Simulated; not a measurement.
# Al3Hg: one candidate structure

Where does Al3Hg go from the start given, Cu3Au (L1_2) type (Pm-3m, No. 221)?

Computed with an electronic-structure code (DFT PBE, scalar-relativistic, plane waves, PAW, unless a step's input says otherwise).

### Step 1. The system as given

The structure is cubic, space group Pm-3m (No. 221). The conventional cell has a = 4.093 Å, b = 4.093 Å, c = 4.093 Å, α = 90.00°, β = 90.00°, γ = 90.00°. Al (site symmetry 4/mmm) is surrounded by 8 Al at 2.89 Å and 4 Hg at 2.89 Å. Hg (site symmetry m-3m) is surrounded by 12 Al at 2.89 Å.

Coordinates:

```xyz
4
Lattice="4.0933 0.0000 0.0000 0.0000 4.0933 0.0000 0.0000 0.0000 4.0933" Properties=species:S:1:pos:R:3 pbc="T T T"
Al    0.0000    2.0467    2.0467
Al    2.0467    0.0000    2.0467
Al    2.0467    2.0467    0.0000
Hg    0.0000    0.0000    0.0000
```

This is candidate A: Cu3Au (L1_2) type (Pm-3m, No. 221).

### Step 2. Probe: one point at the start (candidate A)

Contents of input.yaml:

```yaml
crystal:
  lattice:
    - [4.0933435741, 0.0, 0.0]
    - [0.0, 4.0933435741, 0.0]
    - [0.0, 0.0, 4.0933435741]
  atoms:
    - { symbol: Al, position: [0.0, 0.5, 0.5] }
    - { symbol: Al, position: [0.5, 0.0, 0.5] }
    - { symbol: Al, position: [0.5, 0.5, 0.0] }
    - { symbol: Hg, position: [0.0, 0.0, 0.0] }
basis:
  ecutwfc: 420
kpoints:
  mp_grid: { grid: [4, 4, 4] }
hamiltonian:
  xc: pbe
scf:
  occupations: { method: gaussian, width: 0.1 }
  lower_state_search: "off"
output:
  forces: true
  stress: true
  eigenvalues: true
```

Started as:

```console
$ dft run input.yaml --threads 1 --pin off --max-ram 2560MiB --backend cpu --events-out ev --progress --plain --runs-dir out
```

Standard output, shortened:

```text
Warning: RAYON_NUM_THREADS=1 ignored (pool sized by the plan → 1); use --threads N
[...]
Pseudopotentials: kind: paw
Pseudopotential: Al, paw, valence charge 3, recommended cutoff 420 eV (normal), Al.paw
Pseudopotential: Hg, paw, valence charge 20, recommended cutoff 420 eV (normal), Hg.paw
Functional definition: PBE
[...]
Crystal: 4 atoms, lattice volume = 68.586 Å³
Basis set: ecut = 420 eV, 1357 PW (Γ), exchange–correlation on 60×60×60 points (8 copies of the dense FFT grid, shifted against one another)
Bands: 19, of which v1, the nominal top of the filled ones, is band 15 counted from 1 (14 counted from 0)
Symmetry: 48 space group operations
Space group: Pm-3m (ITA 221), of the structure as read, at distance tolerance 4.1e-5 Å
[...]
Entropy (-TS):   -0.032162 eV (-8.041 meV/atom)
Fermi energy:    11.626676 eV
[...]
--- Forces (eV/Å), atoms counted from 1 ---
  atom   1  Al     0.00000000    -0.00000000     0.00000000
  atom   2  Al     0.00000000     0.00000000    -0.00000000
  atom   3  Al    -0.00000000    -0.00000000    -0.00000000
  atom   4  Hg    -0.00000000     0.00000000     0.00000000
[...]
--- Stress (GPa, compression-positive) ---
        7.339373       0.000000       0.000000
        0.000000       7.339373       0.000000
        0.000000       0.000000       7.339373
  P = ⅓ Tr σ = 7.3394 GPa (73.394 kbar)
--- Band table (eV; the first three rows and the last of 10) ---
  k-point 0: bands = ["-104.5062", "-52.9310", "-52.9310", "-52.9310", "0.1008", "3.0124", "3.0124", "3.5144", "3.5144", "3.5144", "8.7406", "8.7406", "8.7406", "9.6876", "11.4120", "11.4120", "16.3490", "16.3490", "16.3490"]
[...]
```

It took 1.1 s on 1 thread of Arm Neoverse V1, shared host; peak memory 0.29 GiB.

Read-out: pressure 7.3 GPa, largest force 0.00 eV/Å, gap on this mesh none (metal). With stress or forces this large, a rough relaxation on a coarse mesh goes ahead of the careful one.

### Step 3. Rough relaxation on the coarse mesh (candidate A)

Edit input.yaml of step 2 so:

```diff
@@ -23 +23,6 @@
   eigenvalues: true
+relax:
+  adjacent_minimum: "off"
+  f_tol: 0.04
+  max_steps: 70
+  cell: { stress_tol: 0.4 }
```

Started as:

```console
$ dft run input.yaml --threads 1 --pin off --max-ram 2560MiB --backend cpu --events-out ev --progress --plain --runs-dir out
```

Standard output:

```text
Warning: RAYON_NUM_THREADS=1 ignored (pool sized by the plan → 1); use --threads N
Engine: dft, aarch64-unknown-linux-gnu
[... 4 set-up lines as earlier in the session ...]
  parameter kappa = 0.804
  parameter beta = 0.06672455060314922
  exchange = pbe_x(kappa = kappa, mu = beta*pi^2/3)
  correlation = pbe_c(beta = beta)
Crystal: 4 atoms, lattice volume = 68.586 Å³
Basis set: ecut = 420 eV, 1357 PW (Γ), exchange–correlation on 60×60×60 points (8 copies of the dense FFT grid, shifted against one another)
Bands: 19, of which v1, the nominal top of the filled ones, is band 15 counted from 1 (14 counted from 0)
[... 2 set-up lines as earlier in the session ...]
k-points: 10 of 64
Non-local potential: Al, projectors of the file, l = 0: 2, l = 1: 2, l = 2: 1
Non-local potential: Hg, projectors of the file, l = 0: 3, l = 1: 2, l = 2: 2, l = 3: 1
PAW form: soft (Blöchl's): semilocal exchange-correlation on the pseudo side does not see the compensation charge
PAW one-centre angular grid: Al, 110 points (default); XC on 64 Gauss nodes
PAW one-centre angular grid: Hg, 590 points (default); XC on 64 Gauss nodes
Initial density: superposition of atomic densities (neutral atoms: chi_scale 0, normalization atom), corrected by the library's trained network
Initial wavefunctions: pseudopotential atomic-orbital guess
Functional: x = pbe(κ = 0.804, μ = 0.2195149727645171), c = pbe(β = 0.06672455060314922)
SCF iter   1: F=—  HF=-15424.926988 eV  |F-HF|=—  |Δ(HF+E_count)|=         —  Δρ=3.22e-3  dr2=8.46e-3  ethr=1.77e-3  ⟨swp⟩=6.9  Hψ=971  notcnv=0
preconditioner: auto → Kerker (q_TF=auto, 2.364 Å⁻¹)  [metal: Δε(μ)=0.035 eV  Ē_g=9.079 eV  σ=0.100 eV  W_gap=0.19  n_scr=18 (ndim 8)  ℏωp=20.5 eV  f_vac=0.000  D(μ)=6.47/eV (n_scr^D=80)]
SCF iter   2: F=—  HF=-15424.925790 eV  |F-HF|=—  |Δ(HF+E_count)|=   1.20e-3  Δρ=1.34e-3  dr2=1.42e-3  ethr=2.92e-5  ⟨swp⟩=2.4  Hψ=349  notcnv=0
SCF iter   3: F=—  HF=-15424.925588 eV  |F-HF|=—  |Δ(HF+E_count)|=   2.01e-4  Δρ=4.21e-4  dr2=1.16e-4  ethr=4.90e-6  ⟨swp⟩=2.1  Hψ=267  notcnv=0
SCF iter   4: F=—  HF=-15424.925581 eV  |F-HF|=—  |Δ(HF+E_count)|=   7.74e-6  Δρ=8.03e-5  dr2=4.14e-6  ethr=4.01e-7  ⟨swp⟩=2.0  Hψ=274  notcnv=0
SCF iter   5: F=—  HF=-15424.925612 eV  |F-HF|=—  |Δ(HF+E_count)|=   3.13e-5  Δρ=1.65e-5  dr2=1.29e-7  ethr=1.43e-8  ⟨swp⟩=2.1  Hψ=301  notcnv=0
SCF iter   6: F=-15424.925612 eV  HF=-15424.925612 eV  |F-HF|=1.36e-10  |Δ(HF+E_count)|=   7.48e-9  Δρ=1.37e-6  dr2=1.07e-9  ethr=3.45e-10  ⟨swp⟩=4.6  Hψ=663  notcnv=0
SCF 1 converged in 6 iterations: F = -15424.925612 eV  dr2 = 1.07e-9
relax step   1: F+E_penalty+E_count = -15424.92561203 eV  Δ(F+E_penalty+E_count) = +0.000e0 eV  max|allowed force component| = 1.064e-30 eV/Å  Δτ_max = 0.0000 Å  P = +7.339 GPa  Ω = 68.586 Å³  (6 SCF iters, dr2 threshold 1.00e-7 eV, accepted)
Crystal: 4 atoms, lattice volume = 78.850 Å³
Basis set: ecut = 420 eV, 1551 PW (Γ), exchange–correlation on 60×60×60 points (8 copies of the dense FFT grid, shifted against one another)
Initial density: handed on by an earlier stage of this run
Initial wavefunctions: those handed on with the density
iter 1 solved again at ethr=8.03e-4 eV; its pass at ethr=3.10e-3 eV (dr2=2.33e-1 eV) is discarded
SCF iter   1: F=—  HF=-15425.144072 eV  |F-HF|=—  |Δ(HF+E_count)|=         —  Δρ=1.12e-2  dr2=2.39e-1  ethr=8.03e-4  ⟨swp⟩=1.0  Hψ=1241  notcnv=0
preconditioner: auto → Kerker (q_TF=auto, 2.309 Å⁻¹)  [metal: Δε(μ)=0.082 eV  Ē_g=8.594 eV  σ=0.100 eV  W_gap=0.44  n_scr=18 (ndim 8)  ℏωp=19.2 eV  f_vac=0.000  D(μ)=4.25/eV (n_scr^D=32)]
SCF iter   2: F=—  HF=-15425.086913 eV  |F-HF|=—  |Δ(HF+E_count)|=   5.72e-2  Δρ=5.58e-3  dr2=6.56e-2  ethr=8.03e-4  ⟨swp⟩=2.8  Hψ=303  notcnv=0
preconditioner: auto → Resta (q_TF=auto, 2.309 Å⁻¹)  ε∞=6.1  [insulator: Δε(μ)=0.117 eV  Ē_g=8.445 eV  σ=0.100 eV  W_gap=0.57  n_scr=18 (ndim 8)  ℏωp=19.2 eV  f_vac=0.000  D(μ)=4.09/eV (n_scr^D=32)  ε∞_Penn≈6.1]
SCF iter   3: F=—  HF=-15425.065440 eV  |F-HF|=—  |Δ(HF+E_count)|=   2.15e-2  Δρ=1.42e-3  dr2=3.37e-3  ethr=2.26e-4  ⟨swp⟩=1.7  Hψ=298  notcnv=0  defer=1
SCF iter   4: F=—  HF=-15425.064451 eV  |F-HF|=—  |Δ(HF+E_count)|=   9.89e-4  Δρ=2.74e-4  dr2=5.84e-5  ethr=1.16e-5  ⟨swp⟩=2.0  Hψ=253  notcnv=0  defer=1
SCF iter   5: F=—  HF=-15425.064642 eV  |F-HF|=—  |Δ(HF+E_count)|=   1.92e-4  Δρ=6.24e-5  dr2=2.72e-6  ethr=2.01e-7  ⟨swp⟩=2.0  Hψ=296  notcnv=0  defer=1
SCF iter   6: F=-15425.064642 eV  HF=-15425.064642 eV  |F-HF|=3.91e-9  |Δ(HF+E_count)|=   8.94e-8  Δρ=6.94e-6  dr2=3.64e-8  ethr=1.38e-9  ⟨swp⟩=6.2  Hψ=868  notcnv=0
SCF 2 converged in 6 iterations: F = -15425.064642 eV  dr2 = 3.64e-8
relax step   2: F+E_penalty+E_count = -15425.06464235 eV  Δ(F+E_penalty+E_count) = -1.390e-1 eV  max|allowed force component| = 3.287e-31 eV/Å  Δτ_max = 0.0000 Å  P = -1.644 GPa  Ω = 78.850 Å³  energy of the carried Pulay correction = -3.925e-3 eV  (6 SCF iters, dr2 threshold 4.00e-7 eV, accepted)
Crystal: 4 atoms, lattice volume = 76.748 Å³
Basis set: ecut = 420 eV, 1503 PW (Γ), exchange–correlation on 60×60×60 points (8 copies of the dense FFT grid, shifted against one another)
iter 1 solved again at ethr=2.32e-5 eV; its pass at ethr=3.10e-3 eV (dr2=6.74e-3 eV) is discarded
SCF iter   1: F=—  HF=-15425.080808 eV  |F-HF|=—  |Δ(HF+E_count)|=         —  Δρ=1.97e-3  dr2=6.71e-3  ethr=2.32e-5  ⟨swp⟩=1.4  Hψ=1126  notcnv=0
preconditioner: auto → Kerker (q_TF=auto, 2.320 Å⁻¹)  [metal: Δε(μ)=0.072 eV  Ē_g=8.393 eV  σ=0.100 eV  W_gap=0.38  n_scr=18 (ndim 8)  ℏωp=19.4 eV  f_vac=0.000  D(μ)=4.85/eV (n_scr^D=56)]
SCF iter   2: F=—  HF=-15425.079231 eV  |F-HF|=—  |Δ(HF+E_count)|=   1.58e-3  Δρ=9.54e-4  dr2=1.69e-3  ethr=2.31e-5  ⟨swp⟩=2.0  Hψ=275  notcnv=0
SCF iter   3: F=—  HF=-15425.078715 eV  |F-HF|=—  |Δ(HF+E_count)|=   5.16e-4  Δρ=3.11e-4  dr2=1.44e-4  ethr=5.84e-6  ⟨swp⟩=2.5  Hψ=277  notcnv=0
SCF iter   4: F=—  HF=-15425.078834 eV  |F-HF|=—  |Δ(HF+E_count)|=   1.19e-4  Δρ=4.95e-5  dr2=2.69e-6  ethr=4.98e-7  ⟨swp⟩=2.1  Hψ=254  notcnv=0
SCF iter   5: F=-15425.078834 eV  HF=-15425.078834 eV  |F-HF|=2.25e-8  |Δ(HF+E_count)|=   3.74e-7  Δρ=1.38e-5  dr2=1.15e-7  ethr=1.38e-9  ⟨swp⟩=5.3  Hψ=887  notcnv=0
SCF 3 converged in 5 iterations: F = -15425.078834 eV  dr2 = 1.15e-7
relax step   3: F+E_penalty+E_count = -15425.07883379 eV  Δ(F+E_penalty+E_count) = -1.419e-2 eV  max|allowed force component| = 1.849e-31 eV/Å  Δτ_max = 0.0000 Å  P = -0.394 GPa  Ω = 76.748 Å³  energy of the carried Pulay correction = -3.166e-3 eV  (5 SCF iters, dr2 threshold 4.00e-7 eV, accepted)
Initial wavefunctions: pseudopotential atomic-orbital guess (no wavefunctions were taken with the density)
iter 1 solved again at ethr=1.68e-8 eV; its pass at ethr=3.10e-3 eV (dr2=4.87e-6 eV) is discarded
SCF iter   1: F=—  HF=-15425.082600 eV  |F-HF|=—  |Δ(HF+E_count)|=         —  Δρ=2.99e-4  dr2=4.87e-6  ethr=1.68e-8  ⟨swp⟩=3.2  Hψ=1500  notcnv=0
preconditioner: auto → Kerker (q_TF=auto, 2.320 Å⁻¹)  [metal: Δε(μ)=0.061 eV  Ē_g=8.438 eV  σ=0.100 eV  W_gap=0.32  n_scr=18 (ndim 8)  ℏωp=19.4 eV  f_vac=0.000  D(μ)=4.88/eV (n_scr^D=56)]
SCF iter   2: F=—  HF=-15425.082883 eV  |F-HF|=—  |Δ(HF+E_count)|=   2.83e-4  Δρ=1.51e-4  dr2=1.13e-6  ethr=1.68e-8  ⟨swp⟩=2.0  Hψ=328  notcnv=0
SCF iter   3: F=—  HF=-15425.082947 eV  |F-HF|=—  |Δ(HF+E_count)|=   6.45e-5  Δρ=1.43e-5  dr2=2.11e-8  ethr=3.89e-9  ⟨swp⟩=2.9  Hψ=361  notcnv=0
SCF iter   4: F=-15425.082947 eV  HF=-15425.082947 eV  |F-HF|=3.00e-9  |Δ(HF+E_count)|=   3.20e-7  Δρ=1.77e-6  dr2=1.91e-9  ethr=8.83e-12  ⟨swp⟩=5.2  Hψ=752  notcnv=0
SCF 4 converged in 4 iterations: F = -15425.082947 eV  dr2 = 1.91e-9
relax step   4: F+E_penalty+E_count = -15425.08294743 eV  Δ(F+E_penalty+E_count) = -4.114e-3 eV  max|allowed force component| = 3.081e-31 eV/Å  Δτ_max = 0.0000 Å  P = -0.361 GPa  Ω = 76.748 Å³  stress off target by 3.61e-1 GPa  SCF on the basis re-selected at this cell (its energy is not comparable with the rows above)  (4 SCF iters)
basis re-selected at this cell: Δ(F+E_penalty+E_count) = -4.114e-3 eV, ΔP = +0.034 GPa vs the last step (what re-selecting the basis moved, of the pressure what is left beyond the Pulay correction that the steps carried, after the strain that the cell walked since its last selection, with what the two solves' SCF thresholds leave and, on support functions, any second-order correction that the steps lacked; it is no measure of the basis error at this ecutwfc). This SCF's stress stands 3.61e-1 GPa from its target on what of the cell is left free (relax.cell.stress_tol is 4.00e-1 GPa) and its largest allowed force component is 3.08e-31 eV/Å (relax.f_tol is 4.00e-2 eV/Å): within both
SCF converged after 4 iterations
Free energy (F): -15425.082947 eV
Harris-Foulkes:  -15425.082947 eV  (|F-HF|=3.00e-9)
Internal energy: -15425.058542 eV  (E = F + TS)
E sigma→0 (E₀):  -15425.070745 eV
Entropy (-TS):   -0.024405 eV (-6.101 meV/atom)
Fermi energy:    9.936653 eV
--- Per-component energies (eV) ---
  E_band       = -450.735512
  E_kinetic    = 667.477566
  E_local      = -3677.798659  (includes V_loc(G=0)·N_el)
  E_nonlocal   = 101.670184
  E_hartree    = 1627.950531
  E_xc         = -338.736787
  E_vxc        = -348.088084  (∫ρ·V_xc dr)
  E_paw        = -11344.472128  (= ΣΔE_a)
  E_vpaw       = -449.898930  (= ΣTr[D̂ρ^β])
  E_aug_tail   = 0.000914  (compensation charges beyond the density's cutoff)
  E_ewald      = -2461.150164
  E_smearing   = -0.024405  (= −TS)
  E_closure    = 0.000000  (closes the sum)
  Σ components = -15425.082947   (vs F -15425.082947, Δ=0.00e0)
--- Forces (eV/Å), atoms counted from 1 ---
  atom   1  Al     0.00000000    -0.00000000     0.00000000
  atom   2  Al     0.00000000    -0.00000000    -0.00000000
  atom   3  Al    -0.00000000     0.00000000    -0.00000000
  atom   4  Hg     0.00000000    -0.00000000    -0.00000000
  max |Σ_I F_I| component: 3.78e-31 eV/Å
--- Stress (GPa, compression-positive) ---
       -0.360558      -0.000000      -0.000000
       -0.000000      -0.360558       0.000000
       -0.000000       0.000000      -0.360558
  P = ⅓ Tr σ = -0.3606 GPa (-3.606 kbar)
--- Band table (eV; the first three rows and the last of 10) ---
  k-point 0: bands = ["-105.7450", "-54.1667", "-54.1667", "-54.1667", "-0.6077", "1.9529", "1.9529", "2.3380", "2.3380", "2.3380", "7.4859", "7.4859", "7.4859", "8.1716", "9.4458", "9.4458", "14.4526", "14.4526", "14.4526"]
  k-point 1: bands = ["-105.7450", "-54.1669", "-54.1667", "-54.1667", "-0.0733", "1.9966", "2.0212", "2.2398", "2.2398", "2.3471", "4.5437", "8.1317", "8.1317", "9.0621", "9.6336", "12.4150", "12.4150", "12.6297", "13.0999"]
  k-point 2: bands = ["-105.7450", "-54.1670", "-54.1667", "-54.1667", "1.1173", "1.7196", "2.0413", "2.1490", "2.1490", "2.3563", "2.7552", "9.7271", "9.7271", "9.9241", "10.0126", "10.0126", "10.4300", "10.5692", "12.0660"]
  k-point 9: bands = ["-105.7450", "-54.1669", "-54.1669", "-54.1669", "1.7458", "1.7458", "1.7458", "2.5344", "2.5344", "5.3483", "5.7029", "6.1254", "6.1254", "6.1254", "6.8332", "6.8332", "6.8332", "19.3557", "19.3557"]
--- Relaxed structure (3 steps of the walk, 3 accepted, 1 SCFs on fresh bases) ---
  F+E_penalty+E_count = -15425.08294743 eV   max|allowed force component| = 3.081e-31 eV/Å   (the final SCF, on the basis selected at the relaxed cell)
  cell:  # Å, volume = 76.7485 Å³
    - [4.249683826411973, 3.8518598887744713e-34, 6.419766481290786e-34]
    - [3.8518598887744713e-34, 4.249683826411973, -6.419766481290786e-35]
    - [5.7777898331617076e-34, -6.419766481290786e-35, 4.249683826411973]
  atoms:
    - { symbol: Al, position: [-1.568342936544817e-35, 0.5, 0.5] }
    - { symbol: Al, position: [0.5, -1.092020032965309e-35, 0.5] }
    - { symbol: Al, position: [0.5, 0.5, -1.1762572024086159e-35] }
    - { symbol: Hg, position: [-1.5683429365450168e-35, 6.81555280041459e-36, 5.881286012042962e-36] }
```

Run time: 4.7 s. Hardware: 1 thread of Arm Neoverse V1, shared host; peak memory 0.27 GiB.

Step by step:

```
step  energy from step 1 (eV/cell)  largest force component (eV/Å)  pressure (GPa)  volume (Å³)
   1                        0.0000                          0.0000            7.34        68.59
   2                       -0.1390                          0.0000           -1.64        78.85
   3                       -0.1532                          0.0000           -0.39        76.75
   4                       -0.1573                          0.0000           -0.36        76.75
```

Step 1 is the start. Step 4 repeats the geometry before it on a plane-wave basis chosen anew for that cell, so its energy need not be comparable with the rows above.

|  | before | after | change |
| --- | --- | --- | --- |
| a (Å) | 4.093 | 4.250 | +3.8 % |
| b (Å) | 4.093 | 4.250 | +3.8 % |
| c (Å) | 4.093 | 4.250 | +3.8 % |
| volume (Å³/atom) | 17.15 | 19.19 | +11.9 % |
| shortest distance (Å) | 2.894 | 3.005 | +3.8 % |
| space group (0.01 Å) | Pm-3m | Pm-3m | same |

The run keeps the 48 symmetry operations of the start, so it could not have lowered the symmetry.

(Continued in part 2 of 3.)
